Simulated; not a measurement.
# ZrNbO3: one candidate of a structure search, part 2 of 3

The task: take a trial cell of ZrNbO3 to zero force and stress.

DFT PBE, scalar-relativistic, plane waves, PAW. Earlier steps stand in the parts before.

## 3. Rough relaxation on the coarse mesh

Contents of input.yaml:

```yaml
crystal:
  lattice:
    - [3.97608494, 0.0, 0.0]
    - [-1.98804247, 3.44339057, 0.0]
    - [0.0, 0.0, 4.31923865]
  atoms:
    - { symbol: Zr, position: [0.0, 0.0, 0.5] }
    - { symbol: Nb, position: [0.0, 0.0, 0.0] }
    - { symbol: O, position: [0.5, 0.0, 0.5] }
    - { symbol: O, position: [0.0, 0.5, 0.5] }
    - { symbol: O, position: [0.5, 0.5, 0.5] }
basis:
  ecutwfc: 420
kpoints:
  mp_grid: { grid: [6, 6, 4] }
hamiltonian:
  xc: pbe
scf:
  occupations: { method: gaussian, width: 0.1 }
  lower_state_search: "off"
output:
  forces: true
  stress: true
  eigenvalues: true
relax:
  adjacent_minimum: "off"
  f_tol: 0.04
  max_steps: 70
  cell: { stress_tol: 0.4 }
```

On the command line:

```
$ dft run input.yaml --threads 1 --pin off --max-ram 2560MiB --backend cpu --events-out ev --progress --plain --runs-dir out
```

Standard output:

```text
Warning: RAYON_NUM_THREADS=1 ignored (pool sized by the plan → 1); use --threads N
Engine: dft, x86_64-unknown-linux-gnu
Pseudopotentials: kind: paw
Pseudopotential: Zr, paw, valence charge 12, recommended cutoff 420 eV (normal), Zr.paw
Pseudopotential: Nb, paw, valence charge 13, recommended cutoff 420 eV (normal), Nb.paw
Pseudopotential: O, paw, valence charge 6, recommended cutoff 420 eV (normal), O.paw
Functional definition: PBE
  parameter kappa = 0.804
  parameter beta = 0.06672455060314922
  exchange = pbe_x(kappa = kappa, mu = beta*pi^2/3)
  correlation = pbe_c(beta = beta)
Crystal: 5 atoms, lattice volume = 59.136 Å³
Basis set: ecut = 420 eV, 1155 PW (Γ), exchange–correlation on 54×54×60 points (8 copies of the dense FFT grid, shifted against one another)
Bands: 27, of which v1, the nominal top of the filled ones, is band 22 counted from 1 (21 counted from 0)
Symmetry: 24 space group operations
Space group: P6/mmm (ITA 191), of the structure as read, at distance tolerance 3.9e-5 Å
k-points: 21 of 144
Non-local potential: Zr, projectors of the file, l = 0: 3, l = 1: 2, l = 2: 2, l = 3: 2
Non-local potential: Nb, projectors of the file, l = 0: 3, l = 1: 2, l = 2: 2, l = 3: 1
Non-local potential: O, projectors of the file, l = 0: 2, l = 1: 2, l = 2: 1
PAW form: soft (Blöchl's): semilocal exchange-correlation on the pseudo side does not see the compensation charge
PAW one-centre angular grid: Zr, 590 points (default); XC on 64 Gauss nodes
PAW one-centre angular grid: Nb, 590 points (default); XC on 64 Gauss nodes
PAW one-centre angular grid: O, 110 points (default); XC on 64 Gauss nodes
Initial density: superposition of atomic densities (neutral atoms: chi_scale 0, normalization atom), corrected by the library's trained network
Initial wavefunctions: pseudopotential atomic-orbital guess
Functional: x = pbe(κ = 0.804, μ = 0.2195149727645171), c = pbe(β = 0.06672455060314922)
SCF iter   1: F=—  HF=-10424.209725 eV  |F-HF|=—  |Δ(HF+E_count)|=         —  Δρ=2.79e-2  dr2=2.27e-1  ethr=1.77e-3  ⟨swp⟩=5.7  Hψ=2354  notcnv=0
preconditioner: auto → Kerker (q_TF=auto, 2.587 Å⁻¹)  [metal: Δε(μ)=0.042 eV  Ē_g=12.217 eV  σ=0.100 eV  W_gap=0.23  n_scr=20 (ndim 8)  ℏωp=27.7 eV  f_vac=0.000  D(μ)=5.98/eV (n_scr^D=70)]
SCF iter   2: F=—  HF=-10424.194628 eV  |F-HF|=—  |Δ(HF+E_count)|=   1.51e-2  Δρ=1.54e-2  dr2=7.33e-2  ethr=5.28e-4  ⟨swp⟩=1.0  Hψ=735  notcnv=0
SCF iter   3: F=—  HF=-10424.187811 eV  |F-HF|=—  |Δ(HF+E_count)|=   6.82e-3  Δρ=1.59e-3  dr2=1.57e-3  ethr=1.70e-4  ⟨swp⟩=1.4  Hψ=568  notcnv=0
SCF iter   4: F=—  HF=-10424.188020 eV  |F-HF|=—  |Δ(HF+E_count)|=   2.09e-4  Δρ=5.09e-4  dr2=2.13e-4  ethr=3.65e-6  ⟨swp⟩=2.3  Hψ=861  notcnv=0
SCF iter   5: F=—  HF=-10424.188051 eV  |F-HF|=—  |Δ(HF+E_count)|=   3.13e-5  Δρ=1.61e-4  dr2=1.86e-5  ethr=4.96e-7  ⟨swp⟩=2.0  Hψ=753  notcnv=0
SCF iter   6: F=—  HF=-10424.188035 eV  |F-HF|=—  |Δ(HF+E_count)|=   1.67e-5  Δρ=6.52e-5  dr2=3.01e-6  ethr=4.33e-8  ⟨swp⟩=2.1  Hψ=763  notcnv=0
SCF iter   7: F=—  HF=-10424.188036 eV  |F-HF|=—  |Δ(HF+E_count)|=   1.02e-6  Δρ=1.65e-5  dr2=1.86e-7  ethr=7.01e-9  ⟨swp⟩=2.1  Hψ=802  notcnv=0
SCF iter   8: F=-10424.188036 eV  HF=-10424.188036 eV  |F-HF|=2.16e-9  |Δ(HF+E_count)|=   3.59e-8  Δρ=5.72e-6  dr2=1.92e-8  ethr=2.33e-10  ⟨swp⟩=6.1  Hψ=1975  notcnv=0
SCF 1 converged in 8 iterations: F = -10424.188036 eV  dr2 = 1.92e-8
relax step   1: F+E_penalty+E_count = -10424.18803587 eV  Δ(F+E_penalty+E_count) = +0.000e0 eV  max|allowed force component| = 3.634e-30 eV/Å  Δτ_max = 0.0000 Å  P = +78.959 GPa  Ω = 59.136 Å³  (8 SCF iters, dr2 threshold 1.00e-7 eV, accepted)
Crystal: 5 atoms, lattice volume = 66.189 Å³
Basis set: ecut = 420 eV, 1299 PW (Γ), exchange–correlation on 54×54×60 points (8 copies of the dense FFT grid, shifted against one another)
Initial density: handed on by an earlier stage of this run
Initial wavefunctions: those handed on with the density
iter 1 solved again at ethr=1.45e-3 eV; its pass at ethr=3.10e-3 eV (dr2=6.22e-1 eV) is discarded
SCF iter   1: F=—  HF=-10427.064481 eV  |F-HF|=—  |Δ(HF+E_count)|=         —  Δρ=2.30e-2  dr2=6.31e-1  ethr=1.45e-3  ⟨swp⟩=1.0  Hψ=3043  notcnv=0
preconditioner: auto → Kerker (q_TF=auto, 2.539 Å⁻¹)  [metal: Δε(μ)=0.046 eV  Ē_g=8.252 eV  σ=0.100 eV  W_gap=0.25  n_scr=20 (ndim 8)  ℏωp=23.7 eV  f_vac=0.002  D(μ)=3.84/eV (n_scr^D=28)]
SCF iter   2: F=—  HF=-10426.946669 eV  |F-HF|=—  |Δ(HF+E_count)|=   1.18e-1  Δρ=1.30e-2  dr2=2.51e-1  ethr=1.45e-3  ⟨swp⟩=1.9  Hψ=635  notcnv=0
SCF iter   3: F=—  HF=-10426.896065 eV  |F-HF|=—  |Δ(HF+E_count)|=   5.06e-2  Δρ=1.42e-2  dr2=1.70e-1  ethr=5.83e-4  ⟨swp⟩=2.5  Hψ=971  notcnv=0
SCF iter   4: F=—  HF=-10426.886427 eV  |F-HF|=—  |Δ(HF+E_count)|=   9.64e-3  Δρ=4.02e-3  dr2=1.73e-2  ethr=3.96e-4  ⟨swp⟩=1.0  Hψ=615  notcnv=0
SCF iter   5: F=—  HF=-10426.885734 eV  |F-HF|=—  |Δ(HF+E_count)|=   6.94e-4  Δρ=1.36e-3  dr2=2.14e-3  ethr=4.03e-5  ⟨swp⟩=1.0  Hψ=579  notcnv=0
SCF iter   6: F=—  HF=-10426.885694 eV  |F-HF|=—  |Δ(HF+E_count)|=   3.99e-5  Δρ=3.65e-4  dr2=1.93e-4  ethr=4.98e-6  ⟨swp⟩=1.5  Hψ=628  notcnv=0
SCF iter   7: F=—  HF=-10426.885781 eV  |F-HF|=—  |Δ(HF+E_count)|=   8.70e-5  Δρ=9.71e-5  dr2=1.13e-5  ethr=4.49e-7  ⟨swp⟩=1.9  Hψ=625  notcnv=0
SCF iter   8: F=-10426.885782 eV  HF=-10426.885782 eV  |F-HF|=7.09e-8  |Δ(HF+E_count)|=   8.20e-7  Δρ=1.68e-5  dr2=2.11e-7  ethr=1.16e-9  ⟨swp⟩=4.5  Hψ=2376  notcnv=0
SCF 2 converged in 8 iterations: F = -10426.885782 eV  dr2 = 2.11e-7
relax step   2: F+E_penalty+E_count = -10426.88578185 eV  Δ(F+E_penalty+E_count) = -2.698e0 eV  max|allowed force component| = 1.125e-29 eV/Å  Δτ_max = 0.0000 Å  P = +43.378 GPa  Ω = 66.189 Å³  energy of the carried Pulay correction = -2.835e-2 eV  (8 SCF iters, dr2 threshold 5.00e-7 eV, accepted)
Crystal: 5 atoms, lattice volume = 72.507 Å³
Basis set: ecut = 420 eV, 1401 PW (Γ), exchange–correlation on 54×54×60 points (8 copies of the dense FFT grid, shifted against one another)
iter 1 solved again at ethr=1.52e-3 eV; its pass at ethr=3.10e-3 eV (dr2=6.55e-1 eV) is discarded
SCF iter   1: F=—  HF=-10428.383740 eV  |F-HF|=—  |Δ(HF+E_count)|=         —  Δρ=2.18e-2  dr2=6.65e-1  ethr=1.52e-3  ⟨swp⟩=1.0  Hψ=3009  notcnv=0
preconditioner: auto → Kerker (q_TF=auto, 2.501 Å⁻¹)  [metal: Δε(μ)=0.016 eV  Ē_g=7.839 eV  σ=0.100 eV  W_gap=0.09  n_scr=20 (ndim 8)  ℏωp=22.7 eV  f_vac=0.001  D(μ)=5.24/eV (n_scr^D=58)]
SCF iter   2: F=—  HF=-10428.256478 eV  |F-HF|=—  |Δ(HF+E_count)|=   1.27e-1  Δρ=1.11e-2  dr2=2.13e-1  ethr=1.52e-3  ⟨swp⟩=2.0  Hψ=616  notcnv=0
SCF iter   3: F=—  HF=-10428.203225 eV  |F-HF|=—  |Δ(HF+E_count)|=   5.33e-2  Δρ=7.08e-3  dr2=3.94e-2  ethr=4.95e-4  ⟨swp⟩=2.2  Hψ=888  notcnv=0
SCF iter   4: F=—  HF=-10428.200359 eV  |F-HF|=—  |Δ(HF+E_count)|=   2.87e-3  Δρ=1.55e-3  dr2=2.86e-3  ethr=9.17e-5  ⟨swp⟩=1.0  Hψ=582  notcnv=0
SCF iter   5: F=—  HF=-10428.200203 eV  |F-HF|=—  |Δ(HF+E_count)|=   1.56e-4  Δρ=5.60e-4  dr2=3.63e-4  ethr=6.65e-6  ⟨swp⟩=2.1  Hψ=737  notcnv=0
SCF iter   6: F=—  HF=-10428.200666 eV  |F-HF|=—  |Δ(HF+E_count)|=   4.64e-4  Δρ=2.22e-4  dr2=3.26e-5  ethr=8.45e-7  ⟨swp⟩=2.1  Hψ=787  notcnv=0
SCF iter   7: F=—  HF=-10428.200679 eV  |F-HF|=—  |Δ(HF+E_count)|=   1.29e-5  Δρ=4.92e-5  dr2=2.20e-6  ethr=7.57e-8  ⟨swp⟩=2.3  Hψ=855  notcnv=0
SCF iter   8: F=-10428.200681 eV  HF=-10428.200681 eV  |F-HF|=4.97e-8  |Δ(HF+E_count)|=   1.50e-6  Δρ=1.12e-5  dr2=1.44e-7  ethr=1.16e-9  ⟨swp⟩=5.8  Hψ=2279  notcnv=0
SCF 3 converged in 8 iterations: F = -10428.200681 eV  dr2 = 1.44e-7
relax step   3: F+E_penalty+E_count = -10428.20068069 eV  Δ(F+E_penalty+E_count) = -1.315e0 eV  max|allowed force component| = 3.326e-30 eV/Å  Δτ_max = 0.0000 Å  P = +20.640 GPa  Ω = 72.507 Å³  energy of the carried Pulay correction = -5.124e-2 eV  (8 SCF iters, dr2 threshold 5.00e-7 eV, accepted)
[... from here on, the SCF cycles and remarks between the steps are left out ...]
relax step   4: F+E_penalty+E_count = -10428.74284622 eV  Δ(F+E_penalty+E_count) = -5.422e-1 eV  max|allowed force component| = 1.678e-30 eV/Å  Δτ_max = 0.0000 Å  P = +5.637 GPa  Ω = 78.363 Å³  energy of the carried Pulay correction = -7.068e-2 eV  (8 SCF iters, dr2 threshold 5.00e-7 eV, accepted)
relax step   5: F+E_penalty+E_count = -10428.88233692 eV  Δ(F+E_penalty+E_count) = -1.395e-1 eV  max|allowed force component| = 1.801e-30 eV/Å  Δτ_max = 0.0000 Å  P = +0.493 GPa  Ω = 81.137 Å³  energy of the carried Pulay correction = -7.958e-2 eV  (8 SCF iters, dr2 threshold 5.00e-7 eV, accepted)
relax step   6: F+E_penalty+E_count = -10428.89156844 eV  Δ(F+E_penalty+E_count) = -9.232e-3 eV  max|allowed force component| = 1.703e-30 eV/Å  Δτ_max = 0.0000 Å  P = +0.145 GPa  Ω = 81.507 Å³  energy of the carried Pulay correction = -8.084e-2 eV  (7 SCF iters, dr2 threshold 5.00e-7 eV, accepted)
relax step   7: F+E_penalty+E_count = -10429.46769361 eV  Δ(F+E_penalty+E_count) = -5.761e-1 eV  max|allowed force component| = 1.578e-30 eV/Å  Δτ_max = 0.0000 Å  P = +7.346 GPa  Ω = 81.507 Å³  stress off target by 1.27e1 GPa  SCF on the basis re-selected at this cell (its energy is not comparable with the rows above)  (7 SCF iters)
relax step   8: F+E_penalty+E_count = -10429.66764920 eV  Δ(F+E_penalty+E_count) = -2.000e-1 eV  max|allowed force component| = 2.524e-30 eV/Å  Δτ_max = 0.0000 Å  P = +3.660 GPa  Ω = 85.125 Å³  energy of the carried Pulay correction = -1.271e-2 eV  (7 SCF iters, dr2 threshold 5.00e-7 eV, accepted)
relax step   9: F+E_penalty+E_count = -10429.75786841 eV  Δ(F+E_penalty+E_count) = -9.022e-2 eV  max|allowed force component| = 4.194e-30 eV/Å  Δτ_max = 0.0000 Å  P = +1.561 GPa  Ω = 88.315 Å³  energy of the carried Pulay correction = -2.811e-2 eV  (7 SCF iters, dr2 threshold 5.00e-7 eV, accepted)
relax step  10: F+E_penalty+E_count = -10429.78614482 eV  Δ(F+E_penalty+E_count) = -2.828e-2 eV  max|allowed force component| = 3.366e-30 eV/Å  Δτ_max = 0.0000 Å  P = +0.176 GPa  Ω = 91.400 Å³  energy of the carried Pulay correction = -4.717e-2 eV  (7 SCF iters, dr2 threshold 5.00e-7 eV, accepted)
relax step  11: F+E_penalty+E_count = -10429.78146680 eV  Δ(F+E_penalty+E_count) = +4.678e-3 eV  max|allowed force component| = 1.801e-30 eV/Å  Δτ_max = 0.0000 Å  P = +0.321 GPa  Ω = 92.898 Å³  energy of the carried Pulay correction = -5.713e-2 eV  (7 SCF iters, dr2 threshold 5.00e-7 eV, accepted)
relax step  12: F+E_penalty+E_count = -10429.78666579 eV  Δ(F+E_penalty+E_count) = -5.199e-3 eV  max|allowed force component| = 1.321e-29 eV/Å  Δτ_max = 0.0000 Å  P = -0.146 GPa  Ω = 92.617 Å³  energy of the carried Pulay correction = -5.501e-2 eV  (6 SCF iters, dr2 threshold 5.00e-7 eV, accepted)
relax step  13: F+E_penalty+E_count = -10429.92052035 eV  Δ(F+E_penalty+E_count) = -1.339e-1 eV  max|allowed force component| = 1.378e-29 eV/Å  Δτ_max = 0.0000 Å  P = +1.034 GPa  Ω = 92.617 Å³  stress off target by 3.43e0 GPa  SCF on the basis re-selected at this cell (its energy is not comparable with the rows above)  (7 SCF iters)
relax step  14: F+E_penalty+E_count = -10429.95790139 eV  Δ(F+E_penalty+E_count) = -3.738e-2 eV  max|allowed force component| = 3.285e-29 eV/Å  Δτ_max = 0.0000 Å  P = +0.801 GPa  Ω = 94.680 Å³  energy of the carried Pulay correction = -6.186e-3 eV  (7 SCF iters, dr2 threshold 5.00e-7 eV, accepted)
relax step  15: F+E_penalty+E_count = -10429.95784925 eV  Δ(F+E_penalty+E_count) = +5.214e-5 eV  max|allowed force component| = 2.311e-30 eV/Å  Δτ_max = 0.0000 Å  P = -0.306 GPa  Ω = 97.596 Å³  energy of the carried Pulay correction = -1.647e-2 eV  (7 SCF iters, dr2 threshold 5.00e-7 eV, accepted)
relax step  16: F+E_penalty+E_count = -10429.96269698 eV  Δ(F+E_penalty+E_count) = -4.848e-3 eV  max|allowed force component| = 7.415e-30 eV/Å  Δτ_max = 0.0000 Å  P = -0.005 GPa  Ω = 96.785 Å³  energy of the carried Pulay correction = -1.337e-2 eV  (6 SCF iters, dr2 threshold 5.00e-7 eV, accepted)
relax step  17: F+E_penalty+E_count = -10429.98189758 eV  Δ(F+E_penalty+E_count) = -1.920e-2 eV  max|allowed force component| = 5.022e-30 eV/Å  Δτ_max = 0.0000 Å  P = +0.115 GPa  Ω = 96.785 Å³  stress off target by 4.64e-1 GPa  SCF on the basis re-selected at this cell (its energy is not comparable with the rows above)  (6 SCF iters)
relax step  18: F+E_penalty+E_count = -10429.98150018 eV  Δ(F+E_penalty+E_count) = +3.974e-4 eV  max|allowed force component| = 7.139e-30 eV/Å  Δτ_max = 0.0000 Å  P = +0.023 GPa  Ω = 97.258 Å³  energy of the carried Pulay correction = -1.286e-3 eV  (6 SCF iters, dr2 threshold 5.00e-7 eV, accepted)
iter 1 solved again at ethr=6.07e-8 eV; its pass at ethr=3.10e-3 eV (dr2=2.61e-5 eV) is discarded
SCF iter   1: F=—  HF=-10429.982820 eV  |F-HF|=—  |Δ(HF+E_count)|=         —  Δρ=9.68e-5  dr2=6.97e-7  ethr=6.07e-8  ⟨swp⟩=3.3  Hψ=3908  notcnv=0
preconditioner: auto → Kerker (q_TF=auto, 2.381 Å⁻¹)  [metal: Δε(μ)=0.020 eV  Ē_g=6.828 eV  σ=0.100 eV  W_gap=0.11  n_scr=22 (ndim 8)  ℏωp=19.4 eV  f_vac=0.006  D(μ)=9.79/eV (n_scr^D=122)]
SCF iter   2: F=—  HF=-10429.982980 eV  |F-HF|=—  |Δ(HF+E_count)|=   1.61e-4  Δρ=4.79e-5  dr2=1.29e-7  ethr=1.62e-9  ⟨swp⟩=2.4  Hψ=929  notcnv=0
SCF iter   3: F=—  HF=-10429.983011 eV  |F-HF|=—  |Δ(HF+E_count)|=   3.11e-5  Δρ=7.07e-6  dr2=1.17e-8  ethr=3.00e-10  ⟨swp⟩=2.0  Hψ=809  notcnv=0
iter 4 did not close the SCF: its close was put off for the readings that it lacked (scf_convergence_deferred on its scf_iter line)
SCF iter   4: F=-10429.983012 eV  HF=-10429.983012 eV  |F-HF|=6.48e-10  |Δ(HF+E_count)|=   5.80e-7  Δρ=9.10e-7  dr2=1.68e-9  ethr=2.72e-11  ⟨swp⟩=2.1  Hψ=737  notcnv=0
iter 5 did not close the SCF: its close was put off for the readings that it lacked (scf_convergence_deferred on its scf_iter line)
SCF iter   5: F=-10429.983012 eV  HF=-10429.983012 eV  |F-HF|=5.09e-11  |Δ(HF+E_count)|=   1.18e-9  Δρ=6.41e-7  dr2=3.51e-10  ethr=3.90e-12  ⟨swp⟩=2.0  Hψ=633  notcnv=0
SCF iter   6: F=-10429.983012 eV  HF=-10429.983012 eV  |F-HF|=6.73e-11  |Δ(HF+E_count)|=  5.46e-11  Δρ=3.00e-7  dr2=1.05e-10  ethr=1.00e-12  ⟨swp⟩=1.9  Hψ=1806  notcnv=0
SCF 19 converged in 6 iterations: F = -10429.983012 eV  dr2 = 1.05e-10
relax step  19: F+E_penalty+E_count = -10429.98301186 eV  Δ(F+E_penalty+E_count) = -1.512e-3 eV  max|allowed force component| = 7.560e-30 eV/Å  Δτ_max = 0.0000 Å  P = +0.031 GPa  Ω = 97.258 Å³  stress off target by 8.46e-2 GPa  SCF on the basis re-selected at this cell (its energy is not comparable with the rows above)  (6 SCF iters)
basis re-selected at this cell: Δ(F+E_penalty+E_count) = -1.512e-3 eV, ΔP = +0.008 GPa vs the last step (what re-selecting the basis moved, of the pressure what is left beyond the Pulay correction that the steps carried, after the strain that the cell walked since its last selection, with what the two solves' SCF thresholds leave and, on support functions, any second-order correction that the steps lacked; it is no measure of the basis error at this ecutwfc). This SCF's stress stands 8.46e-2 GPa from its target on what of the cell is left free (relax.cell.stress_tol is 4.00e-1 GPa) and its largest allowed force component is 7.56e-30 eV/Å (relax.f_tol is 4.00e-2 eV/Å): within both
SCF converged after 6 iterations
Free energy (F): -10429.983012 eV
Harris-Foulkes:  -10429.983012 eV  (|F-HF|=6.73e-11)
Internal energy: -10429.934041 eV  (E = F + TS)
E sigma→0 (E₀):  -10429.958526 eV
Entropy (-TS):   -0.048971 eV (-9.794 meV/atom)
Fermi energy:    6.921378 eV
--- Per-component energies (eV) ---
  E_band       = -431.346587
  E_kinetic    = 1238.334543
  E_local      = -3956.320904  (includes V_loc(G=0)·N_el)
  E_nonlocal   = 345.522232
  E_hartree    = 1453.652437
  E_xc         = -550.532832
  E_vxc        = -675.442578  (∫ρ·V_xc dr)
  E_paw        = -6498.372614  (= ΣΔE_a)
  E_vpaw       = -290.751926  (= ΣTr[D̂ρ^β])
  E_aug_tail   = 0.006971  (compensation charges beyond the density's cutoff)
  E_ewald      = -2462.223875
  E_smearing   = -0.048971  (= −TS)
  E_closure    = -0.000000  (closes the sum)
  Σ components = -10429.983012   (vs F -10429.983012, Δ=0.00e0)
--- Forces (eV/Å), atoms counted from 1 ---
  atom   1  Zr     0.00000000     0.00000000     0.00000000
  atom   2  Nb     0.00000000     0.00000000     0.00000000
  atom   3  O      0.00000000     0.00000000     0.00000000
  atom   4  O      0.00000000     0.00000000     0.00000000
  atom   5  O      0.00000000    -0.00000000     0.00000000
  max |Σ_I F_I| component: 1.50e-29 eV/Å
--- Stress (GPa, compression-positive) ---
        0.004303      -0.000000       0.000000
        0.000000       0.004303       0.000000
        0.000000       0.000000       0.084580
  P = ⅓ Tr σ = 0.0311 GPa (0.311 kbar)
--- Band table (eV; the first three rows and the last of 21) ---
  k-point 0: bands = ["-48.8393", "-41.7190", "-24.8780", "-24.8780", "-24.8016", "-19.8872", "-19.8872", "-19.8673", "-13.2635", "-10.0395", "-10.0395", "-0.1855", "2.1926", "2.7484", "2.7484", "4.1788", "5.1552", "5.1552", "5.6814", "6.0166", "6.9764", "6.9764", "7.0164", "7.0164", "8.3981", "8.3981", "9.7277"]
  k-point 1: bands = ["-48.8393", "-41.7191", "-24.8779", "-24.8779", "-24.7983", "-19.8873", "-19.8873", "-19.8743", "-13.2632", "-10.0395", "-10.0395", "-0.1852", "2.0588", "2.7460", "2.7460", "4.7222", "5.1379", "5.1379", "5.8482", "6.0166", "7.0059", "7.0059", "7.1994", "7.1994", "8.3983", "8.3983", "8.8356"]
  k-point 2: bands = ["-48.8392", "-41.7192", "-24.8779", "-24.8779", "-24.7950", "-19.8873", "-19.8873", "-19.8813", "-13.2629", "-10.0395", "-10.0395", "-0.1850", "1.9535", "2.7437", "2.7437", "5.1208", "5.1208", "5.3204", "6.0167", "6.7526", "6.8886", "7.0351", "7.0351", "7.4533", "7.4533", "8.3990", "8.3990"]
  k-point 20: bands = ["-48.8383", "-41.7122", "-24.8910", "-24.8910", "-24.7928", "-20.1774", "-20.1774", "-19.8684", "-10.9688", "-10.9688", "-9.9228", "1.5176", "1.5176", "1.5982", "2.7878", "2.7878", "4.8040", "4.8040", "4.9525", "6.8914", "6.9162", "6.9162", "6.9393", "6.9393", "7.0626", "7.6849", "8.9782"]
--- Relaxed structure (15 steps of the walk, 15 accepted, 4 SCFs on fresh bases) ---
  F+E_penalty+E_count = -10429.98301186 eV   max|allowed force component| = 7.560e-30 eV/Å   (the final SCF, on the basis selected at the relaxed cell)
  cell:  # Å, volume = 97.2584 Å³
    - [4.209400116368143, -5.817253306557113e-34, 0.0]
    - [-2.1047000581840716, 3.645447435467984, 0.0]
    - [0.0, 0.0, 6.338057857810737]
  atoms:
    - { symbol: Zr, position: [-5.834867985071262e-35, -1.194547616539415e-34, 0.49999999999999994] }
    - { symbol: Nb, position: [-2.0924686468720936e-35, 2.5653400718170954e-35, 0.0] }
    - { symbol: O, position: [0.5, 1.5821671923099e-35, 0.49999999999999994] }
    - { symbol: O, position: [-5.551115123125783e-17, 0.4999999999999999, 0.49999999999999994] }
    - { symbol: O, position: [0.49999999999999994, 0.4999999999999999, 0.49999999999999994] }
```

Run time: 2.1 min. Hardware: 1 thread of Intel Xeon at 2.50GHz (Skylake/Cascade Lake), shared host; peak memory 0.43 GiB.

Step by step:

| step | E - E(step 1) (eV/cell) | largest force component (eV/Å) | pressure (GPa) | volume (Å³) |
| --- | --- | --- | --- | --- |
| 1 | 0.0000 | 0.0000 | 78.96 | 59.14 |
| 2 | -2.6977 | 0.0000 | 43.38 | 66.19 |
| 3 | -4.0126 | 0.0000 | 20.64 | 72.51 |
| 4 | -4.5548 | 0.0000 | 5.64 | 78.36 |
| 5 | -4.6943 | 0.0000 | 0.49 | 81.14 |
| 6 | -4.7035 | 0.0000 | 0.15 | 81.51 |
| 7 | -5.2797 | 0.0000 | 7.35 | 81.51 |
| 8 | -5.4796 | 0.0000 | 3.66 | 85.13 |
| 9 | -5.5698 | 0.0000 | 1.56 | 88.31 |
| 10 | -5.5981 | 0.0000 | 0.18 | 91.40 |
| 11 | -5.5934 | 0.0000 | 0.32 | 92.90 |
| 12 | -5.5986 | 0.0000 | -0.15 | 92.62 |
| 13 | -5.7325 | 0.0000 | 1.03 | 92.62 |
| 14 | -5.7699 | 0.0000 | 0.80 | 94.68 |
| 15 | -5.7698 | 0.0000 | -0.31 | 97.60 |
| 16 | -5.7747 | 0.0000 | -0.01 | 96.79 |
| 17 | -5.7939 | 0.0000 | 0.12 | 96.79 |
| 18 | -5.7935 | 0.0000 | 0.02 | 97.26 |
| 19 | -5.7950 | 0.0000 | 0.03 | 97.26 |

Step 1 is the start. Steps 7, 13, 17, 19 each repeat the geometry before them on a plane-wave basis chosen anew, so the energy can jump there without any move. The walk judges its steps with a correction for the finite basis (Pulay term) that this column leaves out, so accepted steps can climb here and lower ones be refused.

|  | before | after | change |
| --- | --- | --- | --- |
| a (Å) | 3.976 | 4.209 | +5.9 % |
| b (Å) | 3.976 | 4.209 | +5.9 % |
| c (Å) | 4.319 | 6.338 | +46.7 % |
| volume (Å³/atom) | 11.83 | 19.45 | +64.5 % |
| shortest distance (Å) | 1.988 | 2.105 | +5.9 % |
| space group (0.01 Å) | P6/mmm | P6/mmm | same |

Forces and stress were held to the start's 24 operations: a distortion of lower symmetry was not tested.

[end of part 2 of 3]
